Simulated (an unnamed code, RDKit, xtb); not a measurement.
# C4H10AlNO: which of the isomers drawn lies lowest?

Which of a sample of isomers of C4H10AlNO is the most stable in the gas at 298.15 K, and what are its properties? The sample is small against all isomers, and the most stable one of this formula need not be in it.

Plan: many cheap relaxations first (GFN2-xTB), then density-functional screening, relaxation at B3LYP-D3(BJ)/def2-SVP, vibrations (at GFN2-xTB) and a final energy. The numbers are computed, not measured.

## (1) Possible bonding patterns

Isomers were taken from a list of plausible structures; this is a sample, not all of them. That gives 8 candidates.

| label | SMILES | spin |
| --- | --- | --- |
| c066 | CCOCC#[N+][AlH3-] | singlet |
| c239 | CC#[N+][AlH2-][O]CC | singlet |
| c287 | C=C[N](C)[AlH][O]C | singlet |
| c398 | [NH3+][AlH2-]/[CH]=C/CC=O | singlet |
| c735 | COCCC#[N+][AlH3-] | singlet |
| c759 | C[C@@H]1C=[CH][Al@H-]([NH3+])[O]1 | singlet |
| c776 | CC#[C][Al@H-]([NH3+])[O]C | singlet |
| c923 | C=[CH][Al]([NH]C)[O]C | singlet |

Candidates are built by distance geometry, with a force field where one applies, in up to four conformers (letters a to d).

## (2) First filter: tight binding

All 21 starts are relaxed the same way. One of them, c239a (taken from a list of plausible isomers, embedded by distance geometry and UFF), in full:

Input file start.xyz:

```xyz
17
c239a
C     -1.863471    -0.582047    -2.624706
C     -1.272112    -0.614600    -1.269954
C      0.590371     1.927992     1.540546
C      1.781937     3.029629     1.632868
Al    -0.188253    -0.542639     1.528492
N     -0.878958    -0.600686    -0.221534
O      1.155958     0.702772     1.667144
H     -2.964955    -0.815609    -2.592326
H     -1.339986    -1.369123    -3.249278
H     -1.698607     0.404903    -3.080126
H     -1.380432    -0.196376     2.591905
H      0.399014    -2.033953     1.870135
H      0.154766     2.135671     0.551603
H     -0.120733     2.186699     2.356542
H      2.515500     2.833629     0.828864
H      1.339065     4.014658     1.530102
H      2.228474     2.875278     2.605965
```

Command:

```
$ xtb start.xyz --gfn 2 --opt
```

The program printed, shortened:

```text
* xtb version 6.7.1
[...]
          :  # basis functions                  44          :
[...]
          :  # electrons                        40          :
[...]
          :  Hamiltonian                  GFN2-xTB          :
[...]
          :  net charge                          0          :
          :  unpaired electrons                  0          :
[...]
   *** convergence criteria satisfied after 13 iterations ***
[...]
   *** GEOMETRY OPTIMIZATION CONVERGED AFTER 33 ITERATIONS ***
[...]
   *** convergence criteria satisfied after 3 iterations ***
[...]
         ::                     SUMMARY                     ::
         :::::::::::::::::::::::::::::::::::::::::::::::::::::
         :: total energy             -21.779827455098 Eh    ::
         :: gradient norm              0.000633155042 Eh/a0 ::
         :: HOMO-LUMO gap              2.253944566843 eV    ::
         ::.................................................::
         :: SCC energy               -22.094881699127 Eh    ::
         :: -> isotropic ES            0.069220003942 Eh    ::
         :: -> anisotropic ES          0.008413243097 Eh    ::
         :: -> anisotropic XC          0.016179453830 Eh    ::
         :: -> dispersion             -0.009503626821 Eh    ::
         :: repulsion energy           0.315054244030 Eh    ::
         :: add. restraining           0.000000000000 Eh    ::
         :: total charge              -0.000000000000 e     ::
         :::::::::::::::::::::::::::::::::::::::::::::::::::::
[...]
        20        2.0000           -0.3492748              -9.5043 (HOMO)
        21                         -0.2664438              -7.2503 (LUMO)
[...]
          | TOTAL ENERGY              -21.779827455098 Eh   |
          | GRADIENT NORM               0.000633155042 Eh/α |
          | HOMO-LUMO GAP               2.253944566843 eV   |
           -------------------------------------------------
[...]
```

## (3) The minima found

21 of the 21 relaxations converged; 4 ended on a minimum already found. 17 distinct structures remain:

| label | start | SMILES after | spin | energy (kcal/mol) |
| --- | --- | --- | --- | --- |
| c239a | drawn | CC#[N+][AlH2-][O]CC | singlet | 0.0 |
| c287a | drawn | C=C[N](C)[AlH][O]C | singlet | 1.4 |
| c287b | drawn | C=C[N](C)[AlH][O]C | singlet | 1.5 |
| c759a | drawn | C[C@@H]1C=[CH][Al@H-]([NH3+])[O]1 | singlet | 26.8 |
| c923a | drawn | C=[CH][Al]([NH]C)[O]C | singlet | 28.8 |
| c923c | drawn | C=[CH][Al]([NH]C)[O]C | singlet | 28.8 |
| c923b | drawn | C=[CH][Al]([NH]C)[O]C | singlet | 29.7 |
| c776b | drawn | CC#[C][Al@H-]([NH3+])[O]C | singlet | 33.4 |
| c735a | drawn | COCCC#[N+][AlH3-] | singlet | 50.5 |
| c735b | drawn | COCCC#[N+][AlH3-] | singlet | 50.9 |
| c735c | drawn | COCCC#[N+][AlH3-] | singlet | 51.7 |
| c066c | drawn | CCOCC#[N+][AlH3-] | singlet | 52.8 |
| c066a | drawn | CCOCC#[N+][AlH3-] | singlet | 54.5 |
| c066b | drawn | CCOCC#[N+][AlH3-] | singlet | 56.0 |
| c398c | drawn | [NH3+][AlH2-]/[CH]=C/CC=O | singlet | 73.6 |
| c398a | drawn | [NH3+][AlH2-]/[CH]=C/CC=O | singlet | 74.1 |
| c398b | drawn | [NH3+][AlH2-]/[CH]=C/CC=O | singlet | 74.3 |

## (4) Second filter: single points

A choice of the minima (the low ones first, few conformers of a pattern, up to a cap) and the lowest that fell apart get a single point at r2SCAN-D4/def2-SVP on the tight-binding geometry, and one at HF/STO-3G for comparison. The lowest singlets are also tried as triplets at the same geometry (label ending in t). Within 30 kcal/mol but not screened, among others: c923b. The first, c239a:

Input file input.yaml:

```yaml
crystal:
  periodic: [false, false, false]
  atoms:
    - {symbol: C, position_ang: [-1.858732, -0.601317, -2.446343]}
    - {symbol: C, position_ang: [-1.060373, -0.819038, -1.285761]}
    - {symbol: C, position_ang: [0.345974, 2.443267, 1.421814]}
    - {symbol: C, position_ang: [1.826231, 2.713715, 1.669618]}
    - {symbol: Al, position_ang: [-0.138943, -0.557807, 1.593567]}
    - {symbol: "N", position_ang: [-0.407471, -1.009683, -0.363425]}
    - {symbol: O, position_ang: [0.062465, 1.085255, 1.461783]}
    - {symbol: H, position_ang: [-2.904312, -0.787923, -2.201626]}
    - {symbol: H, position_ang: [-1.546338, -1.273459, -3.245387]}
    - {symbol: H, position_ang: [-1.744578, 0.432002, -2.773745]}
    - {symbol: H, position_ang: [-1.570327, -0.991476, 2.028415]}
    - {symbol: H, position_ang: [1.090804, -1.397446, 1.992185]}
    - {symbol: H, position_ang: [0.059788, 2.844363, 0.437670]}
    - {symbol: H, position_ang: [-0.253652, 2.959159, 2.184177]}
    - {symbol: H, position_ang: [2.423117, 2.211126, 0.912242]}
    - {symbol: H, position_ang: [2.025252, 3.782325, 1.636997]}
    - {symbol: H, position_ang: [2.108672, 2.323133, 2.644061]}
basis:
  gaussian:
    orbitals: def2-SVP
total_charge: 0
hamiltonian:
  xc: r2scan
  dispersion: d4
scf:
  lower_state_search: off
```

Command:

```
$ dft run input.yaml --threads 4 --pin off --max-ram 7830MiB --events-out events.jsonl --progress --plain --runs-dir runs
```

The program printed, shortened:

```text
Warning: RAYON_NUM_THREADS=4 ignored (pool sized by the plan → 4); use --threads N
Functional definition: r2SCAN
  name "r2SCAN"
[...]
1720 factors; their error is unknown
[...]
mean field -14432.42644543 eV, -530.3818892196 hartree, gradient 4.6e-6 eV, S^2 0.000000; 0 other end points of the search recorded, 0 dependent functions left out
reference -14432.42646023 eV, -530.3818897635 hartree; 31, 31 occupied and 121, 121 virtual orbitals, 1720 factors
Total energy: -14432.51559585 eV, -530.3851654371 hartree
Checks for a lower state left out: stability, starts, cluster_reference, orbital_swaps, neighbouring_geometries, increment
```

It took 2.1 s on 4 threads of Arm Neoverse V1, shared host; peak memory 0.2 GiB.

Relative energies in kcal/mol, each column from its lowest structure that stays in one piece:

| label | SMILES | spin | GFN2-xTB | HF/STO-3G | r2SCAN-D4/def2-SVP |
| --- | --- | --- | --- | --- | --- |
| c759a | C[C@@H]1C=[CH][Al@H-]([NH3+])[O]1 | singlet | 26.8 | 0.0 | 0.0 |
| c923a | C=[CH][Al]([NH]C)[O]C | singlet | 28.8 | 15.8 | 10.3 |
| c923c | C=[CH][Al]([NH]C)[O]C | singlet | 28.8 | 17.1 | 11.7 |
| c287a | C=C[N](C)[AlH][O]C | singlet | 1.4 | 20.7 | 12.6 |
| c239a | CC#[N+][AlH2-][O]CC | singlet | 0.0 | 26.6 | 22.5 |
| c287b | C=C[N](C)[AlH][O]C | singlet | 1.5 | 33.8 | 22.6 |
| c759at | C[C@@H]1C=[CH][Al@H-]([NH3+])[O]1 | triplet | – | – | 97.2 |
| c923at | C=[CH][Al]([NH]C)[O]C | triplet | – | – | 101.7 |

Measured from c759a, GFN2-xTB misplaces c239a by 49 kcal/mol against r2SCAN-D4/def2-SVP, so minima dropped on its energies alone could hide the lowest isomer.

## (5) Third filter: density-functional geometries

3 candidates are relaxed at B3LYP-D3(BJ)/def2-SVP (chosen among the lowest in one piece, one conformer a pattern). The first, c759a:

Input file input.yaml:

```yaml
crystal:
  periodic: [false, false, false]
  atoms:
    - {symbol: C, position_ang: [0.202098, 1.629393, -0.673245]}
    - {symbol: C, position_ang: [-0.438886, 1.288343, 0.675784]}
    - {symbol: C, position_ang: [0.444990, 0.328618, 1.441004]}
    - {symbol: C, position_ang: [-0.005814, -0.891497, 1.751049]}
    - {symbol: Al, position_ang: [-1.926710, -0.751877, 1.265530]}
    - {symbol: N, position_ang: [-2.615447, -1.866504, -0.347157]}
    - {symbol: O, position_ang: [-1.713345, 0.735738, 0.475093]}
    - {symbol: H, position_ang: [0.366910, 0.712669, -1.235978]}
    - {symbol: H, position_ang: [1.154095, 2.132028, -0.520924]}
    - {symbol: H, position_ang: [-0.458020, 2.279027, -1.243041]}
    - {symbol: H, position_ang: [-0.542542, 2.219386, 1.255501]}
    - {symbol: H, position_ang: [1.437186, 0.711121, 1.668472]}
    - {symbol: H, position_ang: [0.672934, -1.545565, 2.291625]}
    - {symbol: H, position_ang: [-3.142531, -1.009860, 2.172537]}
    - {symbol: H, position_ang: [-3.445079, -1.327956, -0.591221]}
    - {symbol: H, position_ang: [-1.981759, -1.842094, -1.143633]}
    - {symbol: H, position_ang: [-2.894178, -2.826406, -0.171858]}
basis:
  gaussian: {orbitals: def2-SVP}
hamiltonian: {xc: {name: B3LYP}, dispersion: d3bj}
scf: {lower_state_search: off}
relax: {f_tol: 0.006}
```

Command:

```
$ dft run input.yaml --threads 4 --pin off --max-ram 7830MiB --events-out events.jsonl --progress --plain --runs-dir runs
```

The program printed:

```text
Warning: RAYON_NUM_THREADS=4 ignored (pool sized by the plan → 4); use --threads N
The last accepted step is kept in runs//last_step.txt (removed where the run ends without a failure and the disk answers)
Functional definition: B3LYP
  name "B3LYP"
  parameter a0 = 0.2
  parameter ax = 0.72
  parameter ac = 0.81
  exchange = (1 - a0 - ax)*slater_x + ax*b88_x + a0*exact_x
  correlation = (1 - ac)*vwn_rpa_c + ac*lyp_c
these checks for a lower state are left out or cut short: stability, starts, cluster_reference, orbital_swaps, neighbouring_geometries, increment
1677 factors; integrals over basis functions are off by at most 4.3e-4 eV
mean field evaluation 1: about -14424.2505 eV, gradient 8.2e1 eV
mean field evaluation 2: about -14408.7803 eV, gradient 1.2e2 eV
mean field evaluation 4: about -14439.1770 eV, gradient 6.4e0 eV
mean field evaluation 8: about -14439.2924 eV, gradient 1.5e-1 eV
mean field evaluation 16: about -14439.2924 eV, gradient 1.8e-5 eV
mean field -14439.29244047 eV, -530.6342098834 hartree, gradient 3.3e-6 eV, S^2 0.000000; 0 other end points of the search recorded, 0 dependent functions left out
the calculation of the forces begins
reference -14439.29273445 eV, -530.6342206870 hartree; 31, 31 occupied and 121, 121 virtual orbitals, 1677 factors
relax step   1: F+E_penalty+E_count = -14439.98402010 eV  Δ(F+E_penalty+E_count) = +0.000e0 eV  max|allowed force component| = 1.281e0 eV/Å  Δτ_max = 0.0000 Å  (16 SCF iters, accepted)
these checks for a lower state are left out or cut short: stability, starts, cluster_reference, orbital_swaps, neighbouring_geometries, increment
1677 factors; integrals over basis functions are off by at most 4.5e-4 eV
mean field -14439.42848202 eV, -530.6392093182 hartree, gradient 2.0e-6 eV, S^2 0.000000; 0 other end points of the search recorded, 0 dependent functions left out
the calculation of the forces begins
reference -14439.42877627 eV, -530.6392201316 hartree; 31, 31 occupied and 121, 121 virtual orbitals, 1677 factors
relax step   2: F+E_penalty+E_count = -14440.11809135 eV  Δ(F+E_penalty+E_count) = -1.341e-1 eV  max|allowed force component| = 8.312e-1 eV/Å  Δτ_max = 0.1388 Å  (20 SCF iters, accepted)
these checks for a lower state are left out or cut short: stability, starts, cluster_reference, orbital_swaps, neighbouring_geometries, increment
1677 factors; integrals over basis functions are off by at most 4.5e-4 eV
mean field evaluation 32: about -14439.4659 eV, gradient 9.1e-7 eV
mean field -14439.46588489 eV, -530.6405838481 hartree, gradient 1.1e-6 eV, S^2 0.000000; 0 other end points of the search recorded, 0 dependent functions left out
the calculation of the forces begins
reference -14439.46617864 eV, -530.6405946431 hartree; 31, 31 occupied and 121, 121 virtual orbitals, 1677 factors
relax step   3: F+E_penalty+E_count = -14440.15755131 eV  Δ(F+E_penalty+E_count) = -3.946e-2 eV  max|allowed force component| = 4.309e-1 eV/Å  Δτ_max = 0.1952 Å  (20 SCF iters, accepted)
[... from here on, the SCF cycles and remarks between the steps are left out ...]
relax step   4: F+E_penalty+E_count = -14440.17023145 eV  Δ(F+E_penalty+E_count) = -1.268e-2 eV  max|allowed force component| = 2.673e-1 eV/Å  Δτ_max = 0.1027 Å  (19 SCF iters, accepted)
relax step   5: F+E_penalty+E_count = -14440.18159354 eV  Δ(F+E_penalty+E_count) = -1.136e-2 eV  max|allowed force component| = 1.261e-1 eV/Å  Δτ_max = 0.0467 Å  (21 SCF iters, accepted)
relax step   6: F+E_penalty+E_count = -14440.18401784 eV  Δ(F+E_penalty+E_count) = -2.424e-3 eV  max|allowed force component| = 5.587e-2 eV/Å  Δτ_max = 0.0504 Å  (20 SCF iters, accepted)
relax step   7: F+E_penalty+E_count = -14440.18503105 eV  Δ(F+E_penalty+E_count) = -1.013e-3 eV  max|allowed force component| = 3.022e-2 eV/Å  Δτ_max = 0.0552 Å  (20 SCF iters, accepted)
relax step   8: F+E_penalty+E_count = -14440.18538431 eV  Δ(F+E_penalty+E_count) = -3.533e-4 eV  max|allowed force component| = 2.445e-2 eV/Å  Δτ_max = 0.0346 Å  (21 SCF iters, accepted)
relax step   9: F+E_penalty+E_count = -14440.18573921 eV  Δ(F+E_penalty+E_count) = -3.549e-4 eV  max|allowed force component| = 2.507e-2 eV/Å  Δτ_max = 0.0456 Å  (21 SCF iters, accepted)
relax step  10: F+E_penalty+E_count = -14440.18602931 eV  Δ(F+E_penalty+E_count) = -2.901e-4 eV  max|allowed force component| = 6.890e-2 eV/Å  Δτ_max = 0.0535 Å  (20 SCF iters, accepted)
relax step  11: F+E_penalty+E_count = -14440.18638184 eV  Δ(F+E_penalty+E_count) = -3.525e-4 eV  max|allowed force component| = 5.552e-2 eV/Å  Δτ_max = 0.0201 Å  (21 SCF iters, accepted)
relax step  12: F+E_penalty+E_count = -14440.18692926 eV  Δ(F+E_penalty+E_count) = -5.474e-4 eV  max|allowed force component| = 7.356e-2 eV/Å  Δτ_max = 0.0625 Å  (20 SCF iters, accepted)
relax step  13: F+E_penalty+E_count = -14440.18706715 eV  Δ(F+E_penalty+E_count) = -1.379e-4 eV  max|allowed force component| = 8.790e-2 eV/Å  Δτ_max = 0.0326 Å  (21 SCF iters, accepted)
relax step  14: F+E_penalty+E_count = -14440.18741706 eV  Δ(F+E_penalty+E_count) = -3.499e-4 eV  max|allowed force component| = 7.143e-2 eV/Å  Δτ_max = 0.0179 Å  (22 SCF iters, accepted)
relax step  15: F+E_penalty+E_count = -14440.18768884 eV  Δ(F+E_penalty+E_count) = -2.718e-4 eV  max|allowed force component| = 4.033e-2 eV/Å  Δτ_max = 0.0238 Å  (21 SCF iters, accepted)
relax step  16: F+E_penalty+E_count = -14440.18799018 eV  Δ(F+E_penalty+E_count) = -3.013e-4 eV  max|allowed force component| = 1.845e-2 eV/Å  Δτ_max = 0.0307 Å  (21 SCF iters, accepted)
relax step  17: F+E_penalty+E_count = -14440.18795163 eV  Δ(F+E_penalty+E_count) = +3.856e-5 eV  max|allowed force component| = 1.013e-1 eV/Å  Δτ_max = 0.0738 Å  (19 SCF iters, rejected (line search))
relax step  18: F+E_penalty+E_count = -14440.18823424 eV  Δ(F+E_penalty+E_count) = -2.441e-4 eV  max|allowed force component| = 2.910e-2 eV/Å  Δτ_max = 0.0363 Å  (21 SCF iters, accepted)
relax step  19: F+E_penalty+E_count = -14440.18778269 eV  Δ(F+E_penalty+E_count) = +4.515e-4 eV  max|allowed force component| = 1.307e-1 eV/Å  Δτ_max = 0.0976 Å  (19 SCF iters, rejected (line search))
relax step  20: F+E_penalty+E_count = -14440.18453087 eV  Δ(F+E_penalty+E_count) = +3.703e-3 eV  max|allowed force component| = 1.997e-1 eV/Å  Δτ_max = 0.0203 Å  (21 SCF iters, rejected (line search))
relax step  21: F+E_penalty+E_count = -14440.18834382 eV  Δ(F+E_penalty+E_count) = -1.096e-4 eV  max|allowed force component| = 1.418e-2 eV/Å  Δτ_max = 0.0099 Å  (13 SCF iters, accepted)
relax step  22: F+E_penalty+E_count = -14440.18847377 eV  Δ(F+E_penalty+E_count) = -1.300e-4 eV  max|allowed force component| = 4.935e-2 eV/Å  Δτ_max = 0.0487 Å  (20 SCF iters, accepted)
relax step  23: F+E_penalty+E_count = -14440.18867890 eV  Δ(F+E_penalty+E_count) = -2.051e-4 eV  max|allowed force component| = 2.293e-2 eV/Å  Δτ_max = 0.0144 Å  (14 SCF iters, accepted)
relax step  24: F+E_penalty+E_count = -14440.18883052 eV  Δ(F+E_penalty+E_count) = -1.516e-4 eV  max|allowed force component| = 1.068e-2 eV/Å  Δτ_max = 0.0283 Å  (21 SCF iters, accepted)
relax step  25: F+E_penalty+E_count = -14440.18858306 eV  Δ(F+E_penalty+E_count) = +2.475e-4 eV  max|allowed force component| = 8.962e-2 eV/Å  Δτ_max = 0.0770 Å  (19 SCF iters, rejected (line search))
relax step  26: F+E_penalty+E_count = -14440.15929003 eV  Δ(F+E_penalty+E_count) = +2.954e-2 eV  max|allowed force component| = 7.275e-1 eV/Å  Δτ_max = 0.0385 Å  (20 SCF iters, rejected (line search))
relax step  27: F+E_penalty+E_count = -14440.18890342 eV  Δ(F+E_penalty+E_count) = -7.290e-5 eV  max|allowed force component| = 5.140e-3 eV/Å  Δτ_max = 0.0192 Å  (22 SCF iters, accepted)
relax step  28: F+E_penalty+E_count = -14440.18899625 eV  Δ(F+E_penalty+E_count) = -9.282e-5 eV  max|allowed force component| = 1.711e-2 eV/Å  Δτ_max = 0.0382 Å  (20 SCF iters, accepted)
relax step  29: F+E_penalty+E_count = -14440.18903648 eV  Δ(F+E_penalty+E_count) = -4.024e-5 eV  max|allowed force component| = 1.874e-2 eV/Å  Δτ_max = 0.0240 Å  (21 SCF iters, accepted)
relax step  30: F+E_penalty+E_count = -14440.18906308 eV  Δ(F+E_penalty+E_count) = -2.660e-5 eV  max|allowed force component| = 1.298e-2 eV/Å  Δτ_max = 0.0089 Å  (12 SCF iters, accepted)
relax step  31: F+E_penalty+E_count = -14440.18907494 eV  Δ(F+E_penalty+E_count) = -1.186e-5 eV  max|allowed force component| = 6.080e-3 eV/Å  Δτ_max = 0.0108 Å  (12 SCF iters, accepted)
these checks for a lower state are left out or cut short: stability, starts, cluster_reference, orbital_swaps, neighbouring_geometries, increment
1677 factors; integrals over basis functions are off by at most 4.0e-4 eV
mean field -14439.48459449 eV, -530.6412714133 hartree, gradient 9.8e-7 eV, S^2 0.000000; 0 other end points of the search recorded, 0 dependent functions left out
the calculation of the forces begins
reference -14439.48488675 eV, -530.6412821538 hartree; 31, 31 occupied and 121, 121 virtual orbitals, 1677 factors
relax step  32: F+E_penalty+E_count = -14440.18908103 eV  Δ(F+E_penalty+E_count) = -6.090e-6 eV  max|allowed force component| = 4.748e-3 eV/Å  Δτ_max = 0.0047 Å  (13 SCF iters, accepted)
Total energy: -14440.18937330 eV, -530.6671715567 hartree
Atom 0 at     0.005270     1.605425    -0.727512 Å, force    -0.000174     0.000710    -0.000405 eV/Å
Atom 1 at    -0.468198     1.283914     0.693895 Å, force     0.000163    -0.000057     0.000908 eV/Å
Atom 2 at     0.424822     0.240723     1.357308 Å, force     0.000271    -0.001705    -0.000245 eV/Å
Atom 3 at    -0.113217    -0.902391     1.832088 Å, force     0.001480     0.001351    -0.000748 eV/Å
Atom 4 at    -2.025792    -0.713078     1.447074 Å, force    -0.000565    -0.000616     0.004748 eV/Å
Atom 5 at    -2.370533    -1.764069    -0.308671 Å, force     0.001282    -0.001385    -0.003870 eV/Å
Atom 6 at    -1.810503     0.861593     0.676918 Å, force     0.000002     0.001713    -0.001238 eV/Å
Atom 7 at    -0.017801     0.694179    -1.349498 Å, force     0.000132    -0.000235    -0.000275 eV/Å
Atom 8 at     1.035090     1.998563    -0.734233 Å, force     0.000058     0.000038     0.000212 eV/Å
Atom 9 at    -0.660026     2.353998    -1.183989 Å, force     0.000173    -0.000050    -0.000028 eV/Å
Atom 10 at    -0.383084     2.220657     1.288479 Å, force    -0.000149    -0.000514    -0.000532 eV/Å
Atom 11 at     1.496328     0.487512     1.419556 Å, force    -0.000849     0.000414     0.000548 eV/Å
Atom 12 at     0.549994    -1.628809     2.314424 Å, force    -0.000392    -0.000036    -0.000022 eV/Å
Atom 13 at    -3.328790    -1.073777     2.284207 Å, force     0.000016     0.000135    -0.000276 eV/Å
Atom 14 at    -2.622760    -1.028384    -0.975981 Å, force    -0.000208     0.001375    -0.000156 eV/Å
Atom 15 at    -1.497325    -2.180953    -0.641080 Å, force    -0.000452    -0.000299     0.000312 eV/Å
Atom 16 at    -3.099573    -2.480540    -0.323446 Å, force    -0.000788    -0.000840     0.001067 eV/Å
Dipole moment:    -0.085666    -0.722606    -0.800630 e Å
Checks for a lower state left out: stability, starts, cluster_reference, orbital_swaps, neighbouring_geometries, increment
```

Run time: 88 s. Hardware: 4 threads of Arm Neoverse V1, shared host; peak memory 0.41 GiB.

Energy change by step (eV): 0.0000, -0.1341, -0.1735, -0.1862, -0.1976, -0.2000, -0.2010, -0.2014, -0.2017, -0.2020, -0.2024, -0.2029, -0.2030, -0.2034, -0.2037, -0.2040, -0.2039, -0.2042, -0.2038, -0.2005, -0.2043, -0.2045, -0.2047, -0.2048, -0.2046, -0.1753, -0.2049, -0.2050, -0.2050, -0.2050.

After the run. Some bond lengths: C1–C2 1.532 Å, C2–C3 1.525 Å, C3–C4 1.350 Å, C4–Al5 1.960 Å, Al5–N6 2.075 Å, C2–O7 1.407 Å, Al5–O7 1.766 Å, C1–H8 1.104 Å, C1–H9 1.102 Å, C1–H10 1.101 Å, C2–H11 1.113 Å, C3–H12 1.101 Å, C4–H13 1.096 Å, Al5–H14 1.590 Å, N6–H15 1.025 Å, N6–H16 1.023 Å. Some angles: C1–C2–C3 111.5°, C1–C2–O7 110.3°, C3–C2–O7 111.0°, C2–C3–C4 119.9°, C3–C4–Al5 103.8°, C4–Al5–N6 106.2°, C4–Al5–O7 93.0°, N6–Al5–O7 95.9°, C2–O7–Al5 112.2°, C1–C2–H11 107.2°.

[end of part 1 of 2]
